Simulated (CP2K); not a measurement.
# CH5FSSi2 (SMILES F[SiH]1[SiH2]CS1) at PM3

What is the vertical ionisation energy of CH5FSSi2 at PM3? 

The results are computed with CP2K 2026.2.

2 further runs of the same task are left out: 2 set aside as unsound or not needed.

### 1 Starting point

The species is CH5FSSi2 (10 atoms), meant as a singlet with charge 0. As SMILES, `F[SiH]1[SiH2]CS1`. The shape is that of a GFN2-xTB optimisation.

Bond lengths: F1–Si2 1.618 Å, Si2–Si3 2.314 Å, Si3–C4 1.929 Å, Si2–S5 2.167 Å, C4–S5 1.851 Å, Si2–H6 1.451 Å, Si3–H7 1.465 Å, Si3–H8 1.466 Å, C4–H9 1.087 Å, C4–H10 1.088 Å. Some angles: F1–Si2–Si3 115.8°, F1–Si2–S5 112.3°, Si3–Si2–S5 83.0°, Si2–Si3–C4 83.6°, Si3–C4–S5 103.6°, Si2–S5–C4 89.7°, F1–Si2–H6 101.2°, Si3–Si2–H6 132.3°, S5–Si2–H6 110.5°, Si2–Si3–H7 117.9°.

### 2 Energy and gradient at PM3

The input, calc.py:

```python
import numpy as np
from ase import Atoms
from ase.calculators.cp2k import CP2K

atoms = Atoms(['F', 'Si', 'Si', 'C', 'S', 'H', 'H', 'H', 'H', 'H'],
              positions=[(-2.751210, 0.072440, 0.462180),
                         (-1.244990, 0.581990, 0.760580),
                         (0.431540, -0.979000, 0.432590),
                         (0.951590, 0.201080, -1.002030),
                         (-0.339330, 1.527670, -0.965800),
                         (-1.480410, 1.557290, 1.808800),
                         (1.479110, -1.085240, 1.450530),
                         (0.100140, -2.312100, -0.078160),
                         (0.933780, -0.244320, -1.993680),
                         (1.919780, 0.680180, -0.875020)])
atoms.set_cell([16.7, 15.9, 15.8])
atoms.center()
cp2k_input = """
&FORCE_EVAL
  METHOD QS
  &DFT
    &QS
      METHOD PM3
      EPS_DEFAULT 1.0E-10
      &SE
        &COULOMB
          CUTOFF [angstrom] 50
          RC_RANGE [angstrom] 0
        &END COULOMB
        &EXCHANGE
          CUTOFF [angstrom] 50
          RC_RANGE [angstrom] 0
        &END EXCHANGE
      &END SE
    &END QS
    &POISSON
      PERIODIC NONE
      POISSON_SOLVER ANALYTIC
    &END POISSON
    &SCF
      SCF_GUESS ATOMIC
      EPS_SCF 1.0E-06
      MAX_SCF 80
      ADDED_MOS 4
      &DIAGONALIZATION
        ALGORITHM STANDARD
      &END DIAGONALIZATION
      &MIXING
        METHOD DIRECT_P_MIXING
        ALPHA 0.4
      &END MIXING
    &END SCF
    &PRINT
      &MOMENTS
        PERIODIC F
        REFERENCE COM
        MAX_MOMENT 1
      &END MOMENTS
      &MO ON
        ENERGIES T
        OCCUPATION_NUMBERS T
        NDIGITS 6
        &EACH
          QS_SCF 0
        &END EACH
        ADD_LAST NUMERIC
      &END MO
      &HIRSHFELD OFF
      &END HIRSHFELD
    &END PRINT
  &END DFT
  &SUBSYS
  &END SUBSYS
&END FORCE_EVAL
"""
calc = CP2K(command="cp2k.psmp -s", label="molecule", inp=cp2k_input, basis_set=None, basis_set_file=None, potential_file=None, pseudo_potential=None, xc=None, cutoff=None, max_scf=None, charge=None, uks=False,
            force_eval_method=None, print_level="LOW", poisson_solver=None, stress_tensor=False)
atoms.calc = calc
e = atoms.get_potential_energy()
f = atoms.get_forces()
print(f"energy = {e:.6f} eV")
print("forces (eV/angstrom):")
for s, v in zip(atoms.get_chemical_symbols(), f):
    print(f"{s:2s} {v[0]:10.5f} {v[1]:10.5f} {v[2]:10.5f}")
```

Command:

```console
OMP_NUM_THREADS=1 python calc.py
```

Standard output:

```text
energy = -968.243856 eV
forces (eV/angstrom):
F     0.39526   -0.12399    0.01790
Si   -2.40173   -0.00056    0.06949
Si    1.02530    0.29060   -0.74375
C    -1.00034    0.59861    0.34537
S     1.08677   -0.34735   -0.58797
H     0.38224    0.32879    0.78966
H     0.21718   -0.06355    0.21272
H    -0.17753   -0.25817   -0.01027
H     0.08987   -0.36648   -0.22424
H     0.38298   -0.05790    0.13109
```

molecule.out:

```text
CP2K| version string:                                       CP2K version 2026.2
 CP2K| Input file name                                              molecule.inp

 GLOBAL| Basis set file name                                           BASIS_SET
 GLOBAL| Potential file name                                           POTENTIAL
 GLOBAL| Coordinate file name                                      __STD_INPUT__
 GLOBAL| Method name                                                        CP2K
 GLOBAL| Project name                                                   molecule
 GLOBAL| Run type                                                   ENERGY_FORCE
 GLOBAL| FFT library                                                       FFTW3
 GLOBAL| Diagonalization library                                       ScaLAPACK
 GLOBAL| Global print level                                                  LOW
 GLOBAL| Total number of message passing processes                             1
 GLOBAL| Number of threads for this process                                    1
 GLOBAL| CPU model name                                                  UNKNOWN

 GENERATE|  Preliminary Number of Bonds generated:                             0
 GENERATE|  Achieved consistency in connectivity generation.

 *** WARNING in qs_kind_types.F:2264 :: Information provided in the input ***
[... 5 lines left out ...]
 *** WARNING in qs_kind_types.F:2264 :: Information provided in the input ***
[... 5 lines left out ...]
 *** WARNING in qs_kind_types.F:2264 :: Information provided in the input ***
[... 75 lines left out ...]
  *** SCF run converged in    17 steps ***
[... 9 lines left out ...]
  Heat of formation [kcal/mol]:                               -75.95523182520009
[... 14 lines left out ...]
 SE_DIPOLE| Moment [a.u.]          -0.64136468       0.68305645      -0.59562287
[... 1 line left out ...]
 SE_DIPOLE| Derivative [a.u.]       0.00000000       0.00000000       0.00000000
[... 27 lines left out ...]
 -------------------------------------------------------------------------------
```

Run time: 1.4 s. Hardware: 1 thread of Arm Neoverse N1, shared host; peak memory 0.14 GiB.

### 3 The doublet cation

The input, run.py:

```python
import numpy as np
from ase import Atoms
from ase.calculators.cp2k import CP2K

atoms = Atoms(['F', 'Si', 'Si', 'C', 'S', 'H', 'H', 'H', 'H', 'H'],
              positions=[(-2.751210, 0.072440, 0.462180),
                         (-1.244990, 0.581990, 0.760580),
                         (0.431540, -0.979000, 0.432590),
                         (0.951590, 0.201080, -1.002030),
                         (-0.339330, 1.527670, -0.965800),
                         (-1.480410, 1.557290, 1.808800),
                         (1.479110, -1.085240, 1.450530),
                         (0.100140, -2.312100, -0.078160),
                         (0.933780, -0.244320, -1.993680),
                         (1.919780, 0.680180, -0.875020)])
atoms.set_cell([16.7, 15.9, 15.8])
atoms.center()
template = """
&FORCE_EVAL
   METHOD QS
   &DFT
      CHARGE 1
      MULTIPLICITY 2
      SPIN_POLARIZED T
      # Quickstep
      &QS
         METHOD PM3
         EPS_DEFAULT 1.0E-10
         &SE
            &COULOMB
               CUTOFF [angstrom] 50
               RC_RANGE [angstrom] 0
            &END COULOMB
            &EXCHANGE
               CUTOFF [angstrom] 50
               RC_RANGE [angstrom] 0
            &END EXCHANGE
         &END SE
      &END QS
      # no periodic images
      &POISSON
         PERIODIC NONE
         POISSON_SOLVER ANALYTIC
      &END POISSON
      &SCF
         SCF_GUESS ATOMIC
         EPS_SCF 1.0E-06
         MAX_SCF 100
         ADDED_MOS 2
         &DIAGONALIZATION
            ALGORITHM STANDARD
         &END DIAGONALIZATION
         &MIXING
            METHOD DIRECT_P_MIXING
            ALPHA 0.4
         &END MIXING
      &END SCF
      # extra output
      &PRINT
         &MOMENTS
            PERIODIC F
            REFERENCE COM
            MAX_MOMENT 1
         &END MOMENTS
         &MO ON
            ENERGIES T
            OCCUPATION_NUMBERS T
            NDIGITS 6
            &EACH
               QS_SCF 0
            &END EACH
            ADD_LAST NUMERIC
         &END MO
         &HIRSHFELD OFF
         &END HIRSHFELD
      &END PRINT
   &END DFT
   &SUBSYS
   &END SUBSYS
&END FORCE_EVAL
"""
calc = CP2K(command="cp2k.psmp -s", label="calc", inp=template, basis_set=None, basis_set_file=None, potential_file=None, pseudo_potential=None, xc=None, cutoff=None, max_scf=None, charge=None, uks=False,
            force_eval_method=None, print_level="LOW", poisson_solver=None, stress_tensor=False)
atoms.calc = calc
print("E / eV:", round(atoms.get_potential_energy(), 6))
forces = atoms.get_forces()
print(np.array2string(forces, precision=5, suppress_small=True))
print("largest force / (eV/A): %.4f" % np.linalg.norm(forces, axis=1).max())
```

Command:

```console
OMP_NUM_THREADS=1 python run.py
```

Standard output:

```text
E / eV: -959.795328
[[ 0.9916   0.19564  0.04198]
 [-3.75454 -0.9519   1.1383 ]
 [ 1.30721 -0.10337 -0.71279]
 [-1.54429  0.97193  0.71224]
 [ 1.88369 -0.26979 -1.41806]
 [ 0.56944  0.50128  0.51004]
 [ 0.13692  0.03634  0.19315]
 [-0.23378 -0.1582  -0.02947]
 [ 0.09556 -0.31841 -0.46908]
 [ 0.54821  0.09647  0.03369]]
largest force / (eV/A): 4.0371
```

calc.out:

```text
CP2K| version string:                                       CP2K version 2026.2
 CP2K| Input file name                                                  calc.inp

 GLOBAL| Basis set file name                                           BASIS_SET
 GLOBAL| Potential file name                                           POTENTIAL
 GLOBAL| Coordinate file name                                      __STD_INPUT__
 GLOBAL| Method name                                                        CP2K
 GLOBAL| Project name                                                       calc
 GLOBAL| Run type                                                   ENERGY_FORCE
 GLOBAL| FFT library                                                       FFTW3
 GLOBAL| Diagonalization library                                       ScaLAPACK
 GLOBAL| Global print level                                                  LOW
 GLOBAL| Total number of message passing processes                             1
 GLOBAL| Number of threads for this process                                    1
 GLOBAL| CPU model name                                                  UNKNOWN

 GENERATE|  Preliminary Number of Bonds generated:                             0
 GENERATE|  Achieved consistency in connectivity generation.

[... 3 lines left out ...]
 *** WARNING in qs_kind_types.F:2264 :: Information provided in the input ***
[... 5 lines left out ...]
 *** WARNING in qs_kind_types.F:2264 :: Information provided in the input ***
[... 66 lines left out ...]
  Step     Update method      Time    Convergence         Total energy    Change
[... 40 lines left out ...]
  Total energy [eV]:                                         -959.79532832973530
[... 28 lines left out ...]
 SE_DIPOLE| Dipole type                                             non-periodic
[... 1 line left out ...]
 SE_DIPOLE| Moment [Debye]         -2.59837381      -0.95907311       0.50540029
[... 25 lines left out ...]
 dbcsr_finalize                    1105 11.1    0.003    0.003    0.013    0.013
[... 2 lines left out ...]
 -------------------------------------------------------------------------------
```

Wall time 1.5 s (1 thread of Arm Neoverse N1, shared host); peak memory 0.14 GiB.

### 4 Outcome

Level: PM3.

| quantity | value |
| --- | --- |
| singlet CH5FSSi2: total energy | -35.58231 Eh |
| singlet CH5FSSi2: dipole moment | 2.82 D |
| singlet CH5FSSi2: HOMO energy | -9.06 eV |
| singlet CH5FSSi2: LUMO energy | -2.14 eV |
| singlet CH5FSSi2: HOMO–LUMO gap | 6.92 eV |
| singlet CH5FSSi2: heat of formation | -76.0 kcal/mol |
| doublet cation: total energy | -35.27183 Eh |
| doublet cation: HOMO energy (highest over α and β) | -13.91 eV |
| doublet cation: LUMO energy (lowest over α and β) | -7.84 eV |
| doublet cation: heat of formation | 118.9 kcal/mol |
| vertical ionisation energy (to the doublet cation) | 8.449 eV |

**Reading.** Removing an electron at fixed nuclei costs 8.45 eV (815 kJ/mol).
